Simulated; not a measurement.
# C2H10ClNSi: the cost of one run

Computed with an electronic-structure code, Gaussian basis. Level: PBE0-D4, def2-SVP first, then def2-TZVP.

152 further runs of the same task are left out: 152 set aside as unsound or not needed.

## Step 1: The starting structure

The guess: 15 atoms, charge 0, spin multiplicity 1.

Atoms are counted from 1 here; the program's logs count them from 0.

Bond lengths: Si1–H3 1.482 Å, Si1–H4 1.444 Å, Si1–Cl5 2.005 Å, Si1–N7 1.844 Å, H6–N7 1.285 Å, N7–C8 1.453 Å, N7–C9 1.449 Å, C8–H10 1.092 Å, C8–H11 1.088 Å, C8–H12 1.093 Å, C9–H13 1.092 Å, C9–H14 1.088 Å, C9–H15 1.093 Å. Angles: H3–Si1–H4 103.2°, H3–Si1–Cl5 101.6°, H3–Si1–N7 100.0°, H4–Si1–Cl5 120.8°, H4–Si1–N7 118.3°, Cl5–Si1–N7 108.9°, Si1–N7–H6 82.8°, Si1–N7–C8 117.2°, Si1–N7–C9 112.9°, H6–N7–C8 119.1°, H6–N7–C9 111.0°, C8–N7–C9 111.2°, N7–C8–H10 110.1°, N7–C8–H11 109.0°, N7–C8–H12 111.4°, H10–C8–H11 108.9°, H10–C8–H12 108.5°, H11–C8–H12 108.9° and more.

As a file:

```mol
C2H10ClNSi
  3D, bonds by distance, orders not assigned

 15 13  0  0  0  0  0  0  0  0999 V2000
   -0.9716    0.6299   -1.0488 Si  0  0
   -1.0357    1.9483    0.6572 H   0  0
   -0.8359   -0.4889   -2.0114 H   0  0
   -2.3912    0.6694   -0.7885 H   0  0
   -0.0664    2.1220   -2.0352 Cl  0  0
   -0.2351    1.1202    0.8676 H   0  0
    0.1463    0.0368    0.2924 N   0  0
    1.5504   -0.1308   -0.0401 C   0  0
   -0.3711   -1.1266    0.9832 C   0  0
    2.1378   -0.2681    0.8705 H   0  0
    1.9015    0.7606   -0.5553 H   0  0
    1.7054   -0.9981   -0.6877 H   0  0
    0.2333   -1.3484    1.8651 H   0  0
   -1.3917   -0.9206    1.2976 H   0  0
   -0.3759   -2.0055    0.3334 H   0  0
  1  3  8  0
  1  4  8  0
  1  5  8  0
  1  7  8  0
  6  7  8  0
  7  8  8  0
  7  9  8  0
  8 10  8  0
  8 11  8  0
  8 12  8  0
  9 13  8  0
  9 14  8  0
  9 15  8  0
M  END
```

Distances that are to change: Si1–N7 1.84 Å, H2–H6 1.17 Å, Si1–H2 2.16 Å, H6–N7 1.28 Å.

## Step 2: Relaxing the guess with the reacting distances held

File hold/in.yaml:

```yaml
crystal:
  periodic: [false, false, false]
  atoms:
    - {symbol: Si, position_ang: [-0.971600, 0.629900, -1.048800]}
    - {symbol: H, position_ang: [-1.035700, 1.948300, 0.657200]}
    - {symbol: H, position_ang: [-0.835900, -0.488900, -2.011400]}
    - {symbol: H, position_ang: [-2.391200, 0.669400, -0.788500]}
    - {symbol: Cl, position_ang: [-0.066400, 2.122000, -2.035200]}
    - {symbol: H, position_ang: [-0.235100, 1.120200, 0.867600]}
    - {symbol: N, position_ang: [0.146300, 0.036800, 0.292400]}
    - {symbol: C, position_ang: [1.550400, -0.130800, -0.040100]}
    - {symbol: C, position_ang: [-0.371100, -1.126600, 0.983200]}
    - {symbol: H, position_ang: [2.137800, -0.268100, 0.870500]}
    - {symbol: H, position_ang: [1.901500, 0.760600, -0.555300]}
    - {symbol: H, position_ang: [1.705400, -0.998100, -0.687700]}
    - {symbol: H, position_ang: [0.233300, -1.348400, 1.865100]}
    - {symbol: H, position_ang: [-1.391700, -0.920600, 1.297600]}
    - {symbol: H, position_ang: [-0.375900, -2.005500, 0.333400]}
basis:
  gaussian: {orbitals: def2-SVP}
hamiltonian: {xc: pbe0, dispersion: d4}
relax: {f_tol: 0.04, max_steps: 150, escape_saddle: false, constraints: [{distance: [0, 6]}, {distance: [1, 5]}, {distance: [0, 1]}, {distance: [5, 6]}]}
```

Started as:

```console
> dft run in.yaml --threads 8 --pin off --events-out ev --progress --plain --max-ram 19148MiB
```

**Question.** How long does this run take on 8 threads of Arm Neoverse V2, shared host?

About 8 s.
